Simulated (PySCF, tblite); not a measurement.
**C2H9Ge2NS: geometry, infrared bands and NMR shifts**

Aim: predict the infrared bands and NMR shifts of C2H9Ge2NS (`[CH2]1[NH][GeH2][S][CH2][GeH2]1`).

Programs: tblite 0.8.0 and PySCF 2.14.0, with density-fitted response routines of our own. Each step states its level of theory. These are calculated values for one molecule in the gas phase, unless marked as measured. Atoms are numbered from 0 throughout.

## 1. The starting structure

15 atoms, charge 0, multiplicity 1; geometry from: force field or distance geometry start.

Bonds of the start (Å): C0–N1 1.48, N1–Ge2 1.88, Ge2–S3 2.23, S3–C4 1.83, C4–Ge5 1.95, Ge5–C0 1.93, C0–H6 1.12, C0–H7 1.10, N1–H8 1.06, Ge2–H9 1.56, Ge2–H10 1.55, C4–H11 1.11, C4–H12 1.10, Ge5–H13 1.55, Ge5–H14 1.54.

## 2. Optimising the geometry with GFN2-xTB

What the job is given:

```
{"job": {"kind": "relax", "xc": "GFN2-xTB", "basis": "xTB"}, "charge": 0, "multiplicity": 1}
C     -0.712500    -1.268800    -0.471000
N     -1.194200    -0.083700    -1.216200
Ge    -1.423100     1.193500     0.146300
S      0.596300     2.104600     0.395900
C      1.772600     0.749700     0.016900
Ge     0.871500    -0.887000     0.560300
H     -1.535400    -1.496400     0.257700
H     -0.596700    -2.120700    -1.150500
H     -0.348600     0.187900    -1.794700
H     -1.758500     0.455500     1.479700
H     -2.491200     2.243300    -0.236100
H      1.861500     0.756100    -1.087700
H      2.710200     0.921200     0.556600
H      0.418900    -0.654700     2.024900
H      1.824700    -2.092700     0.496100
```

Started as:

```
$ OMP_NUM_THREADS=1 python probes_run.py task.json out
```

This one command runs all jobs of the session in turn.

**Question.** This job is followed by: GFN2-xTB harmonic vibrations, gas phase; GIAO PBE0/pcSseg-1 NMR shielding, non-relativistic, gas phase. Predict these results of the whole session: strongest single infrared mode (GFN2-xTB); zero-point energy (GFN2-xTB); 13C shifts against TMS (PBE0/pcSseg-1); 1H shifts against TMS (PBE0/pcSseg-1, means over atoms taken as alike); 15N shifts against NH3 (PBE0/pcSseg-1); 73Ge shifts against GeMe4 (PBE0/pcSseg-1); 33S shifts against CS2 (PBE0/pcSseg-1); surface potential, least and greatest.

As calculated:

```
                                                              quantity                             value
                             strongest single infrared mode (GFN2-xTB)             2005 cm⁻¹, 490 km/mol
                                          zero-point energy (GFN2-xTB)                     62.0 kcal/mol
                                13C shifts against TMS (PBE0/pcSseg-1)                     32.6, 8.5 ppm
1H shifts against TMS (PBE0/pcSseg-1, means over atoms taken as alike)  5.24, 3.93, 3.27, 2.04, 0.09 ppm
                                15N shifts against NH3 (PBE0/pcSseg-1)                          13.5 ppm
                             73Ge shifts against GeMe4 (PBE0/pcSseg-1)                     -26, -177 ppm
                                33S shifts against CS2 (PBE0/pcSseg-1)                          -204 ppm
                                 surface potential, least and greatest                -1.08 V and 1.51 V
```

**Reading.** Over 113 steps the energy fell by 0.738 eV; of the close pairs, C0–Ge5 changed most, 1.928 to 2.012 Å. All 39 modes are real, so the xTB geometry is a minimum. The strongest single mode, at 2005 cm⁻¹, moves mainly H13. GFN2-xTB is a fitted tight-binding method: band positions and strengths are rough. Its intensities can rank the bands wrongly. At PBE0/pcSseg-1: The largest span, 274 ppm, is at S3, where the paramagnetic term is -349 ppm. Spin-orbit coupling is left out, which matters for shieldings and couplings at and beside the heavy atoms.

Wall times with 15 atoms in the input: PBE0/pcSseg-1 NMR shielding in PySCF, 82 s, on one thread of Arm Neoverse N1. The hosts were shared, so the times are rough.
